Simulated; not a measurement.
# BaTl2: one candidate structure

Aim: relax BaTl2 from this start, ThCu2 type (P6/mmm, No. 191), and see where it ends.

Computed with an electronic-structure code (DFT PBE, scalar-relativistic, plane waves, PAW, unless a step's input says otherwise).

**1. The starting structure**

It takes space group P6/mmm (No. 191, hexagonal). The conventional cell has a = 5.326 Å, b = 5.326 Å, c = 4.204 Å, α = 90.00°, β = 90.00°, γ = 120.00°. Ba (site symmetry 6/mmm) is surrounded by 12 Tl at 3.72 Å and 2 Ba at 4.20 Å. Tl (site symmetry -6m2) has 3 Tl at 3.07 Å as nearest neighbours.

Structure file:

```
Ba Tl
1.0
     5.32559    0.00000    0.00000
    -2.66279    4.61210    0.00000
     0.00000    0.00000    4.20441
Ba Tl
1 2
Direct
  0.00000 0.00000 0.00000
  0.33333 0.66667 0.50000
  0.66667 0.33333 0.50000
```

**2. A first look at the start**

Contents of input.yaml:

```yaml
crystal:
  lattice:
    - [5.3255897344, 0.0, 0.0]
    - [-2.6627948671, 4.6120960001, 0.0]
    - [0.0, 0.0, 4.2044133708]
  atoms:
    - { symbol: Ba, position: [0.0, 0.0, 0.0] }
    - { symbol: Tl, position: [0.3333333333, 0.6666666667, 0.5] }
    - { symbol: Tl, position: [0.6666666667, 0.3333333333, 0.5] }
basis:
  ecutwfc: 420
kpoints:
  mp_grid: { grid: [6, 6, 4] }
hamiltonian:
  xc: pbe
scf:
  occupations: { method: gaussian, width: 0.1 }
  lower_state_search: "off"
output:
  forces: true
  stress: true
  eigenvalues: true
```

Command:

```console
$ dft run input.yaml --threads 1 --pin off --max-ram 2560MiB --backend cpu --events-out ev --progress --plain --runs-dir out
```

The log of the run, cut to the lines that bear on the results:

```text
[...]
SCF converged after 6 iterations
Free energy (F): -28838.822347 eV
[...]
E sigma→0 (E₀):  -28838.814961 eV
Entropy (-TS):   -0.014772 eV (-4.924 meV/atom)
Fermi energy:    9.584916 eV
[...]
--- Forces (eV/Å), atoms counted from 1 ---
  atom   1  Ba     0.00000000     0.00000000     0.00000000
  atom   2  Tl     0.00000000    -0.00000000     0.00000000
  atom   3  Tl    -0.00000000     0.00000000     0.00000000
[...]
--- Stress (GPa, compression-positive) ---
        1.447777      -0.000000       0.000000
        0.000000       1.447777       0.000000
        0.000000       0.000000       1.740017
  P = ⅓ Tr σ = 1.5452 GPa (15.452 kbar)
--- Band table (eV; the first three rows and the last of 21) ---
  k-point 0: bands = ["-18.8366", "-4.0901", "-4.0901", "-3.9315", "-2.3309", "-2.2147", "-2.2147", "-2.1325", "-2.1325", "-1.8969", "-1.8969", "-1.8317", "-1.8317", "-1.8058", "0.8917", "6.3432", "8.4493", "8.4493", "10.0821", "11.2720", "12.6041", "12.6041"]
[...]
```

Wall time 2.6 s (1 thread of Intel Xeon 6975P-C (Granite Rapids), shared host); peak memory 0.39 GiB.

From the probe: pressure 1.5 GPa, largest force 0.00 eV/Å, gap on this mesh none (metal). The gap decides the next run's mesh: 12×12×12 points.

**3. Full relaxation**

input.yaml: that of step 2 with these lines changed.

```diff
@@ -12,3 +12,3 @@
 kpoints:
-  mp_grid: { grid: [6, 6, 4] }
+  mp_grid: { grid: [12, 12, 12] }
 hamiltonian:
@@ -17,3 +17,2 @@
   occupations: { method: gaussian, width: 0.1 }
-  lower_state_search: "off"
 output:
@@ -22 +21,6 @@
   eigenvalues: true
+relax:
+  adjacent_minimum: "off"
+  f_tol: 0.01
+  max_steps: 80
+  cell: { stress_tol: 0.05 }
```

Command:

```console
$ dft run input.yaml --threads 1 --pin off --max-ram 2560MiB --backend cpu --events-out ev --progress --plain --runs-dir out
```

The log of the run:

```text
Warning: RAYON_NUM_THREADS=1 ignored (pool sized by the plan → 1); use --threads N
Engine: dft, x86_64-unknown-linux-gnu
Pseudopotentials: kind: paw
Pseudopotential: Ba, paw, valence charge 10, recommended cutoff 420 eV (normal), Ba.paw
Pseudopotential: Tl, paw, valence charge 13, recommended cutoff 420 eV (normal), Tl.paw
Functional definition: PBE
  parameter kappa = 0.804
  parameter beta = 0.06672455060314922
  exchange = pbe_x(kappa = kappa, mu = beta*pi^2/3)
  correlation = pbe_c(beta = beta)
Crystal: 3 atoms, lattice volume = 103.269 Å³
Basis set: ecut = 420 eV, 2013 PW (Γ), exchange–correlation on 72×72×60 points (8 copies of the dense FFT grid, shifted against one another)
Bands: 22, of which v1, the nominal top of the filled ones, is band 18 counted from 1 (17 counted from 0)
Symmetry: 24 space group operations
Space group: P6/mmm (ITA 191), of the structure as read, at distance tolerance 4.7e-5 Å
k-points: 133 of 1728
Non-local potential: Ba, projectors of the file, l = 0: 3, l = 1: 2, l = 2: 2, l = 3: 2
Non-local potential: Tl, projectors of the file, l = 0: 2, l = 1: 2, l = 2: 2, l = 3: 1
PAW form: soft (Blöchl's): semilocal exchange-correlation on the pseudo side does not see the compensation charge
PAW one-centre angular grid: Ba, 194 points (default); XC on 64 Gauss nodes
PAW one-centre angular grid: Tl, 590 points (default); XC on 64 Gauss nodes
Initial density: superposition of atomic densities (neutral atoms: chi_scale 0, normalization atom), corrected by the library's trained network
Initial wavefunctions: pseudopotential atomic-orbital guess
Functional: x = pbe(κ = 0.804, μ = 0.2195149727645171), c = pbe(β = 0.06672455060314922)
SCF iter   1: F=—  HF=-28838.824449 eV  |F-HF|=—  |Δ(HF+E_count)|=         —  Δρ=1.55e-3  dr2=4.77e-3  ethr=1.77e-3  ⟨swp⟩=7.1  Hψ=15441  notcnv=0
preconditioner: auto → Kerker (q_TF=auto, 2.289 Å⁻¹)  [metal: Δε(μ)=0.014 eV  Ē_g=11.907 eV  σ=0.100 eV  W_gap=0.08  n_scr=20 (ndim 8)  ℏωp=21.3 eV  f_vac=0.000  D(μ)=2.57/eV (n_scr^D=20)]
SCF iter   2: F=—  HF=-28838.821743 eV  |F-HF|=—  |Δ(HF+E_count)|=   2.71e-3  Δρ=1.03e-3  dr2=2.50e-3  ethr=1.33e-5  ⟨swp⟩=2.2  Hψ=5624  notcnv=0
SCF iter   3: F=—  HF=-28838.821377 eV  |F-HF|=—  |Δ(HF+E_count)|=   3.66e-4  Δρ=3.22e-4  dr2=1.79e-4  ethr=6.95e-6  ⟨swp⟩=2.0  Hψ=3454  notcnv=0  defer=2
SCF iter   4: F=—  HF=-28838.821353 eV  |F-HF|=—  |Δ(HF+E_count)|=   2.46e-5  Δρ=1.18e-4  dr2=1.02e-5  ethr=4.96e-7  ⟨swp⟩=2.0  Hψ=4718  notcnv=0  defer=4
SCF iter   5: F=—  HF=-28838.821356 eV  |F-HF|=—  |Δ(HF+E_count)|=   3.07e-6  Δρ=3.04e-5  dr2=9.18e-7  ethr=2.83e-8  ⟨swp⟩=2.2  Hψ=4707  notcnv=0  defer=4
SCF iter   6: F=-28838.821357 eV  HF=-28838.821357 eV  |F-HF|=2.42e-8  |Δ(HF+E_count)|=   1.14e-6  Δρ=5.53e-6  dr2=2.45e-8  ethr=2.78e-10  ⟨swp⟩=4.9  Hψ=15788  notcnv=0
SCF 1 converged in 6 iterations: F = -28838.821357 eV  dr2 = 2.45e-8
relax step   1: F+E_penalty+E_count = -28838.82135705 eV  Δ(F+E_penalty+E_count) = +0.000e0 eV  max|allowed force component| = 8.327e-17 eV/Å  Δτ_max = 0.0000 Å  P = +1.539 GPa  Ω = 103.269 Å³  (6 SCF iters, dr2 threshold 1.00e-7 eV, accepted)
Crystal: 3 atoms, lattice volume = 107.407 Å³
Basis set: ecut = 420 eV, 2061 PW (Γ), exchange–correlation on 72×72×60 points (8 copies of the dense FFT grid, shifted against one another)
Initial density: handed on by an earlier stage of this run
Initial wavefunctions: those handed on with the density
iter 1 solved again at ethr=2.10e-5 eV; its pass at ethr=3.10e-3 eV (dr2=7.56e-3 eV) is discarded
SCF iter   1: F=—  HF=-28838.851989 eV  |F-HF|=—  |Δ(HF+E_count)|=         —  Δρ=1.68e-3  dr2=7.55e-3  ethr=2.10e-5  ⟨swp⟩=1.1  Hψ=17379  notcnv=0
preconditioner: auto → Kerker (q_TF=auto, 2.274 Å⁻¹)  [metal: Δε(μ)=0.016 eV  Ē_g=11.872 eV  σ=0.100 eV  W_gap=0.09  n_scr=20 (ndim 8)  ℏωp=20.9 eV  f_vac=0.000  D(μ)=2.74/eV (n_scr^D=20)]
SCF iter   2: F=—  HF=-28838.850161 eV  |F-HF|=—  |Δ(HF+E_count)|=   1.83e-3  Δρ=9.91e-4  dr2=2.73e-3  ethr=2.10e-5  ⟨swp⟩=2.1  Hψ=4670  notcnv=0
SCF iter   3: F=—  HF=-28838.849241 eV  |F-HF|=—  |Δ(HF+E_count)|=   9.20e-4  Δρ=2.38e-4  dr2=1.84e-4  ethr=7.59e-6  ⟨swp⟩=2.8  Hψ=4745  notcnv=0
SCF iter   4: F=—  HF=-28838.849181 eV  |F-HF|=—  |Δ(HF+E_count)|=   5.96e-5  Δρ=7.02e-5  dr2=8.25e-6  ethr=5.11e-7  ⟨swp⟩=2.2  Hψ=3972  notcnv=0
SCF iter   5: F=-28838.849182 eV  HF=-28838.849182 eV  |F-HF|=1.38e-8  |Δ(HF+E_count)|=   1.34e-6  Δρ=1.14e-5  dr2=2.59e-7  ethr=8.33e-10  ⟨swp⟩=5.6  Hψ=17484  notcnv=0
SCF 2 converged in 5 iterations: F = -28838.849182 eV  dr2 = 2.59e-7
relax step   2: F+E_penalty+E_count = -28838.84918230 eV  Δ(F+E_penalty+E_count) = -2.783e-2 eV  max|allowed force component| = 2.621e-17 eV/Å  Δτ_max = 0.0000 Å  P = +0.327 GPa  Ω = 107.407 Å³  energy of the carried Pulay correction = -6.794e-4 eV  (5 SCF iters, dr2 threshold 3.00e-7 eV, accepted)
Crystal: 3 atoms, lattice volume = 108.567 Å³
Basis set: ecut = 420 eV, 2109 PW (Γ), exchange–correlation on 72×72×60 points (8 copies of the dense FFT grid, shifted against one another)
iter 1 solved again at ethr=2.25e-6 eV; its pass at ethr=3.10e-3 eV (dr2=8.08e-4 eV) is discarded
SCF iter   1: F=—  HF=-28838.853086 eV  |F-HF|=—  |Δ(HF+E_count)|=         —  Δρ=6.19e-4  dr2=9.19e-4  ethr=2.25e-6  ⟨swp⟩=2.8  Hψ=18903  notcnv=0
preconditioner: auto → Kerker (q_TF=auto, 2.270 Å⁻¹)  [metal: Δε(μ)=0.023 eV  Ē_g=11.790 eV  σ=0.100 eV  W_gap=0.13  n_scr=20 (ndim 8)  ℏωp=20.8 eV  f_vac=0.000  D(μ)=2.79/eV (n_scr^D=20)]
SCF iter   2: F=—  HF=-28838.852886 eV  |F-HF|=—  |Δ(HF+E_count)|=   2.01e-4  Δρ=3.72e-4  dr2=3.54e-4  ethr=2.25e-6  ⟨swp⟩=2.0  Hψ=4515  notcnv=0
SCF iter   3: F=—  HF=-28838.852778 eV  |F-HF|=—  |Δ(HF+E_count)|=   1.08e-4  Δρ=7.82e-5  dr2=2.13e-5  ethr=9.83e-7  ⟨swp⟩=2.5  Hψ=4391  notcnv=0
SCF iter   4: F=—  HF=-28838.852774 eV  |F-HF|=—  |Δ(HF+E_count)|=   3.39e-6  Δρ=2.97e-5  dr2=1.46e-6  ethr=5.93e-8  ⟨swp⟩=2.2  Hψ=4620  notcnv=0
SCF iter   5: F=-28838.852775 eV  HF=-28838.852775 eV  |F-HF|=3.53e-9  |Δ(HF+E_count)|=   3.34e-7  Δρ=4.50e-6  dr2=3.44e-8  ethr=8.33e-10  ⟨swp⟩=6.8  Hψ=15474  notcnv=0
SCF 3 converged in 5 iterations: F = -28838.852775 eV  dr2 = 3.44e-8
relax step   3: F+E_penalty+E_count = -28838.85277478 eV  Δ(F+E_penalty+E_count) = -3.592e-3 eV  max|allowed force component| = 4.318e-17 eV/Å  Δτ_max = 0.0000 Å  P = -0.017 GPa  Ω = 108.567 Å³  energy of the carried Pulay correction = -8.626e-4 eV  (5 SCF iters, dr2 threshold 3.00e-7 eV, accepted)
Crystal: 3 atoms, lattice volume = 108.720 Å³
Basis set: ecut = 420 eV, 2119 PW (Γ), exchange–correlation on 72×72×60 points (8 copies of the dense FFT grid, shifted against one another)
iter 1 solved again at ethr=2.01e-6 eV; its pass at ethr=3.10e-3 eV (dr2=7.22e-4 eV) is discarded
SCF iter   1: F=—  HF=-28838.854969 eV  |F-HF|=—  |Δ(HF+E_count)|=         —  Δρ=5.27e-4  dr2=7.33e-4  ethr=2.01e-6  ⟨swp⟩=2.7  Hψ=19594  notcnv=0
preconditioner: auto → Kerker (q_TF=auto, 2.269 Å⁻¹)  [metal: Δε(μ)=0.019 eV  Ē_g=11.760 eV  σ=0.100 eV  W_gap=0.11  n_scr=20 (ndim 8)  ℏωp=20.8 eV  f_vac=0.000  D(μ)=2.76/eV (n_scr^D=20)]
SCF iter   2: F=—  HF=-28838.854851 eV  |F-HF|=—  |Δ(HF+E_count)|=   1.19e-4  Δρ=3.37e-4  dr2=3.40e-4  ethr=2.01e-6  ⟨swp⟩=1.0  Hψ=2926  notcnv=0
SCF iter   3: F=—  HF=-28838.854756 eV  |F-HF|=—  |Δ(HF+E_count)|=   9.50e-5  Δρ=5.07e-5  dr2=5.39e-6  ethr=9.45e-7  ⟨swp⟩=2.2  Hψ=4107  notcnv=0
SCF iter   4: F=—  HF=-28838.854760 eV  |F-HF|=—  |Δ(HF+E_count)|=   4.47e-6  Δρ=2.37e-5  dr2=9.39e-7  ethr=1.50e-8  ⟨swp⟩=2.4  Hψ=4856  notcnv=0
SCF iter   5: F=-28838.854760 eV  HF=-28838.854760 eV  |F-HF|=1.08e-8  |Δ(HF+E_count)|=   1.44e-7  Δρ=5.77e-6  dr2=4.00e-8  ethr=4.42e-10  ⟨swp⟩=4.6  Hψ=16271  notcnv=0
SCF 4 converged in 5 iterations: F = -28838.854760 eV  dr2 = 4.00e-8
relax step   4: F+E_penalty+E_count = -28838.85476019 eV  Δ(F+E_penalty+E_count) = -1.985e-3 eV  max|allowed force component| = 5.551e-17 eV/Å  Δτ_max = 0.0000 Å  P = -0.146 GPa  Ω = 108.720 Å³  energy of the carried Pulay correction = -8.871e-4 eV  (5 SCF iters, dr2 threshold 1.59e-7 eV, accepted)
Crystal: 3 atoms, lattice volume = 108.024 Å³
Basis set: ecut = 420 eV, 2113 PW (Γ), exchange–correlation on 72×72×60 points (8 copies of the dense FFT grid, shifted against one another)
iter 1 solved again at ethr=6.40e-6 eV; its pass at ethr=3.10e-3 eV (dr2=2.30e-3 eV) is discarded
SCF iter   1: F=—  HF=-28838.856866 eV  |F-HF|=—  |Δ(HF+E_count)|=         —  Δρ=9.04e-4  dr2=2.34e-3  ethr=6.40e-6  ⟨swp⟩=2.8  Hψ=21555  notcnv=0
preconditioner: auto → Kerker (q_TF=auto, 2.272 Å⁻¹)  [metal: Δε(μ)=0.009 eV  Ē_g=11.722 eV  σ=0.100 eV  W_gap=0.05  n_scr=26 (ndim 8)  ℏωp=20.8 eV  f_vac=0.000  D(μ)=2.68/eV (n_scr^D=20)]
SCF iter   2: F=—  HF=-28838.856513 eV  |F-HF|=—  |Δ(HF+E_count)|=   3.53e-4  Δρ=5.90e-4  dr2=1.12e-3  ethr=6.40e-6  ⟨swp⟩=1.0  Hψ=2926  notcnv=0
SCF iter   3: F=—  HF=-28838.856207 eV  |F-HF|=—  |Δ(HF+E_count)|=   3.05e-4  Δρ=9.76e-5  dr2=8.87e-6  ethr=3.10e-6  ⟨swp⟩=2.1  Hψ=4933  notcnv=0
SCF iter   4: F=—  HF=-28838.856215 eV  |F-HF|=—  |Δ(HF+E_count)|=   7.56e-6  Δρ=2.54e-5  dr2=2.81e-6  ethr=2.46e-8  ⟨swp⟩=2.3  Hψ=5427  notcnv=0
SCF iter   5: F=-28838.856214 eV  HF=-28838.856214 eV  |F-HF|=1.37e-8  |Δ(HF+E_count)|=   5.80e-7  Δρ=7.07e-6  dr2=7.67e-8  ethr=5.65e-10  ⟨swp⟩=6.9  Hψ=19306  notcnv=0
SCF 5 converged in 5 iterations: F = -28838.856214 eV  dr2 = 7.67e-8
relax step   5: F+E_penalty+E_count = -28838.85621437 eV  Δ(F+E_penalty+E_count) = -1.454e-3 eV  max|allowed force component| = 3.084e-17 eV/Å  Δτ_max = 0.0000 Å  P = -0.175 GPa  Ω = 108.024 Å³  energy of the carried Pulay correction = -7.796e-4 eV  (5 SCF iters, dr2 threshold 2.03e-7 eV, accepted)
Crystal: 3 atoms, lattice volume = 107.323 Å³
Basis set: ecut = 420 eV, 2107 PW (Γ), exchange–correlation on 72×72×60 points (8 copies of the dense FFT grid, shifted against one another)
iter 1 solved again at ethr=1.07e-6 eV; its pass at ethr=3.10e-3 eV (dr2=3.86e-4 eV) is discarded
SCF iter   1: F=—  HF=-28838.857019 eV  |F-HF|=—  |Δ(HF+E_count)|=         —  Δρ=3.16e-4  dr2=2.27e-4  ethr=1.07e-6  ⟨swp⟩=3.3  Hψ=19741  notcnv=0
preconditioner: auto → Kerker (q_TF=auto, 2.274 Å⁻¹)  [metal: Δε(μ)=0.008 eV  Ē_g=11.745 eV  σ=0.100 eV  W_gap=0.05  n_scr=20 (ndim 8)  ℏωp=20.9 eV  f_vac=0.000  D(μ)=2.60/eV (n_scr^D=20)]
SCF iter   2: F=—  HF=-28838.856966 eV  |F-HF|=—  |Δ(HF+E_count)|=   5.36e-5  Δρ=1.86e-4  dr2=8.07e-5  ethr=6.30e-7  ⟨swp⟩=2.2  Hψ=4729  notcnv=0
SCF iter   3: F=—  HF=-28838.856942 eV  |F-HF|=—  |Δ(HF+E_count)|=   2.33e-5  Δρ=4.28e-5  dr2=5.18e-6  ethr=2.24e-7  ⟨swp⟩=2.9  Hψ=5142  notcnv=0
SCF iter   4: F=—  HF=-28838.856941 eV  |F-HF|=—  |Δ(HF+E_count)|=   1.48e-6  Δρ=1.31e-5  dr2=2.94e-7  ethr=1.44e-8  ⟨swp⟩=2.1  Hψ=4445  notcnv=0
SCF iter   5: F=-28838.856941 eV  HF=-28838.856941 eV  |F-HF|=8.48e-10  |Δ(HF+E_count)|=   5.27e-8  Δρ=2.46e-6  dr2=1.26e-8  ethr=3.80e-10  ⟨swp⟩=7.3  Hψ=16969  notcnv=0
SCF 6 converged in 5 iterations: F = -28838.856941 eV  dr2 = 1.26e-8
relax step   6: F+E_penalty+E_count = -28838.85694090 eV  Δ(F+E_penalty+E_count) = -7.265e-4 eV  max|allowed force component| = 2.313e-17 eV/Å  Δτ_max = 0.0000 Å  P = +0.011 GPa  Ω = 107.323 Å³  energy of the carried Pulay correction = -6.686e-4 eV  (5 SCF iters, dr2 threshold 1.37e-7 eV, accepted)
Basis set: ecut = 420 eV, 2107 PW (Γ), exchange–correlation on 80×80×60 points (8 copies of the dense FFT grid, shifted against one another)
Initial wavefunctions: pseudopotential atomic-orbital guess (no wavefunctions were taken with the density)
iter 1 solved again at ethr=4.96e-7 eV; its pass at ethr=3.10e-3 eV (dr2=1.79e-4 eV) is discarded
SCF iter   1: F=—  HF=-28838.857555 eV  |F-HF|=—  |Δ(HF+E_count)|=         —  Δρ=7.87e-5  dr2=1.06e-6  ethr=4.96e-7  ⟨swp⟩=3.4  Hψ=23929  notcnv=0
preconditioner: auto → Kerker (q_TF=auto, 2.274 Å⁻¹)  [metal: Δε(μ)=0.009 eV  Ē_g=11.754 eV  σ=0.100 eV  W_gap=0.05  n_scr=20 (ndim 8)  ℏωp=20.9 eV  f_vac=0.000  D(μ)=2.61/eV (n_scr^D=20)]
SCF iter   2: F=—  HF=-28838.857563 eV  |F-HF|=—  |Δ(HF+E_count)|=   7.58e-6  Δρ=4.05e-5  dr2=2.44e-7  ethr=2.94e-9  ⟨swp⟩=2.0  Hψ=4744  notcnv=0
SCF iter   3: F=—  HF=-28838.857565 eV  |F-HF|=—  |Δ(HF+E_count)|=   2.12e-6  Δρ=5.50e-6  dr2=8.33e-9  ethr=6.77e-10  ⟨swp⟩=2.0  Hψ=4804  notcnv=0
SCF iter   4: F=—  HF=-28838.857565 eV  |F-HF|=—  |Δ(HF+E_count)|=   2.95e-8  Δρ=4.63e-7  dr2=4.89e-10  ethr=2.32e-11  ⟨swp⟩=2.0  Hψ=4863  notcnv=0
SCF iter   5: F=—  HF=-28838.857565 eV  |F-HF|=—  |Δ(HF+E_count)|=  8.00e-11  Δρ=1.59e-7  dr2=6.21e-11  ethr=1.36e-12  ⟨swp⟩=2.4  Hψ=5176  notcnv=0
SCF iter   6: F=-28838.857565 eV  HF=-28838.857565 eV  |F-HF|=0.00e0  |Δ(HF+E_count)|=  3.64e-12  Δρ=3.81e-8  dr2=2.03e-12  ethr=1.00e-12  ⟨swp⟩=5.7  Hψ=13773  notcnv=0
SCF 7 converged in 6 iterations: F = -28838.857565 eV  dr2 = 2.03e-12
relax step   7: F+E_penalty+E_count = -28838.85756521 eV  Δ(F+E_penalty+E_count) = -6.243e-4 eV  max|allowed force component| = 2.930e-17 eV/Å  Δτ_max = 0.0000 Å  P = +0.006 GPa  Ω = 107.323 Å³  stress off target by 1.12e-2 GPa  SCF on the basis re-selected at this cell (its energy is not comparable with the rows above)  (6 SCF iters)
basis re-selected at this cell: Δ(F+E_penalty+E_count) = -6.243e-4 eV, ΔP = -0.005 GPa vs the last step (what re-selecting the basis moved, of the pressure what is left beyond the Pulay correction that the steps carried, after the strain that the cell walked since its last selection, with what the two solves' SCF thresholds leave and, on support functions, any second-order correction that the steps lacked; it is no measure of the basis error at this ecutwfc). The dense FFT grid was sized anew with the basis: this SCF ran on 40×40×30 points, the steps before it on 36×36×30, so part of this shift can come from that change (see relax.cell in the input reference). This SCF's stress stands 1.12e-2 GPa from its target on what of the cell is left free (relax.cell.stress_tol is 5.00e-2 GPa) and its largest allowed force component is 2.93e-17 eV/Å (relax.f_tol is 1.00e-2 eV/Å): within both
SCF converged after 6 iterations
Free energy (F): -28838.857565 eV
Harris-Foulkes:  -28838.857565 eV  (|F-HF|=0.00e0)
Internal energy: -28838.844526 eV  (E = F + TS)
E sigma→0 (E₀):  -28838.851045 eV
Entropy (-TS):   -0.013040 eV (-4.347 meV/atom)
Fermi energy:    9.105831 eV
--- Per-component energies (eV) ---
  E_band       = -70.100221
  E_kinetic    = 836.435645
  E_local      = -2340.409371  (includes V_loc(G=0)·N_el)
  E_nonlocal   = 690.288330
  E_hartree    = 873.477039
  E_xc         = -628.501188
  E_vxc        = -418.961613  (∫ρ·V_xc dr)
  E_paw        = -25556.057405  (= ΣΔE_a)
  E_vpaw       = -584.407335  (= ΣTr[D̂ρ^β])
  E_aug_tail   = 0.000066  (compensation charges beyond the density's cutoff)
  E_ewald      = -2714.077642
  E_smearing   = -0.013040  (= −TS)
  E_closure    = -0.000000  (closes the sum)
  Σ components = -28838.857565   (vs F -28838.857565, Δ=0.00e0)
--- Forces (eV/Å), atoms counted from 1 ---
  atom   1  Ba     0.00000000     0.00000000     0.00000000
  atom   2  Tl     0.00000000     0.00000000     0.00000000
  atom   3  Tl    -0.00000000    -0.00000000     0.00000000
  max |Σ_I F_I| component: 2.31e-18 eV/Å
--- Stress (GPa, compression-positive) ---
        0.003259      -0.000000       0.000000
        0.000000       0.003259       0.000000
        0.000000       0.000000       0.011185
  P = ⅓ Tr σ = 0.0059 GPa (0.059 kbar)
--- Band table (eV; the first three rows and the last of 133) ---
  k-point 0: bands = ["-19.4021", "-4.6427", "-4.6427", "-4.4072", "-2.6420", "-2.5195", "-2.5195", "-2.4625", "-2.4625", "-2.2632", "-2.2632", "-2.2564", "-2.2361", "-2.2361", "0.6821", "5.4193", "7.8952", "7.8952", "9.5555", "11.4113", "11.8622", "11.8622"]
  k-point 1: bands = ["-19.3991", "-4.6369", "-4.6369", "-4.4563", "-2.6323", "-2.5193", "-2.5193", "-2.4670", "-2.4670", "-2.2719", "-2.2719", "-2.2465", "-2.2309", "-2.2309", "0.7485", "5.4627", "7.9625", "7.9625", "9.6100", "10.8544", "11.4653", "11.4653"]
  k-point 2: bands = ["-19.3910", "-4.6208", "-4.6208", "-4.5855", "-2.6070", "-2.5187", "-2.5187", "-2.4792", "-2.4792", "-2.2885", "-2.2885", "-2.2241", "-2.2241", "-2.2195", "0.9368", "5.5897", "8.1605", "8.1605", "9.1762", "10.6571", "10.8581", "10.8581"]
  k-point 132: bands = ["-19.3558", "-5.0161", "-4.5937", "-4.5937", "-2.7316", "-2.5770", "-2.5770", "-2.5655", "-2.3521", "-2.3521", "-2.2275", "-2.1551", "-2.1551", "-2.0048", "3.0417", "3.0417", "8.2359", "8.2848", "8.2848", "10.7185", "10.7185", "11.7570"]
--- Relaxed structure (6 steps of the walk, 6 accepted, 1 SCFs on fresh bases) ---
  F+E_penalty+E_count = -28838.85756521 eV   max|allowed force component| = 2.930e-17 eV/Å   (the final SCF, on the basis selected at the relaxed cell)
  cell:  # Å, volume = 107.3233 Å³
    - [5.517364576689794, -5.981406024764949e-11, 0.0]
    - [-2.758682288293097, 4.778177885383644, 0.0]
    - [0.0, 0.0, 4.070989523178033]
  atoms:
    - { symbol: Ba, position: [-1.5347932734096858e-34, -4.1758236264314906e-35, 0.0] }
    - { symbol: Tl, position: [0.3333333333333333, 0.6666666666666665, 0.49999999999999994] }
    - { symbol: Tl, position: [0.6666666666666665, 0.33333333333333326, 0.49999999999999994] }
```

Wall time 82 s (1 thread of Intel Xeon 6975P-C (Granite Rapids), shared host); peak memory 0.58 GiB.

Step by step:

```
step  energy from step 1 (eV/cell)  largest force component (eV/Å)  pressure (GPa)  volume (Å³)
   1                        0.0000                          0.0000            1.54       103.27
   2                       -0.0278                          0.0000            0.33       107.41
   3                       -0.0314                          0.0000           -0.02       108.57
   4                       -0.0334                          0.0000           -0.15       108.72
   5                       -0.0349                          0.0000           -0.17       108.02
   6                       -0.0356                          0.0000            0.01       107.32
   7                       -0.0362                          0.0000            0.01       107.32
```

Step 1 is the start. Step 7 repeats the geometry before it on a plane-wave basis chosen anew for that cell, so its energy need not be comparable with the rows above.

|  | before | after | change |
| --- | --- | --- | --- |
| a (Å) | 5.326 | 5.517 | +3.6 % |
| b (Å) | 5.326 | 5.517 | +3.6 % |
| c (Å) | 4.204 | 4.071 | -3.2 % |
| volume (Å³/atom) | 34.42 | 35.77 | +3.9 % |
| shortest distance (Å) | 3.075 | 3.185 | +3.6 % |
| space group (0.01 Å) | P6/mmm | P6/mmm | same |

The run keeps the 24 symmetry operations of the start, so it could not have lowered the symmetry.

**4. The same system, input altered**

Contents of input.yaml:

```yaml
crystal:
  lattice:
    - [5.5173645767, -1.0e-10, 0.0]
    - [-2.7586822883, 4.7781778854, 0.0]
    - [0.0, 0.0, 4.0709895232]
  atoms:
    - { symbol: Ba, position: [0.0, 0.0, 0.0] }
    - { symbol: Tl, position: [0.3333333333, 0.6666666667, 0.5] }
    - { symbol: Tl, position: [0.6666666667, 0.3333333333, 0.5] }
basis:
  ecutwfc: 420
kpoints:
  mp_grid: { grid: [12, 12, 12] }
hamiltonian:
  xc: pbe
scf:
  occupations: { method: gaussian, width: 0.1 }
  max_iter: 50
output:
  forces: true
  eigenvalues: true
  stress: true
accuracy: many
```

Command:

```console
$ dft run input.yaml --threads 1 --pin off --max-ram 2560MiB --backend cpu --events-out ev --progress --plain --runs-dir out
```

The log of the run:

```text
Error: YAML parse error: error: line 23 column 1: unknown variant `many`, expected one of low, medium, high
  --> <input>:23:1
   |
21 |   eigenvalues: true
22 |   stress: true
23 | accuracy: many
   | ^ unknown variant `many`, expected one of low, medium, high
```

Wall time 0.04 s (1 thread of Intel Xeon 6975P-C (Granite Rapids), shared host); peak memory 0.027 GiB.

(Part 1 of 2 ends here.)
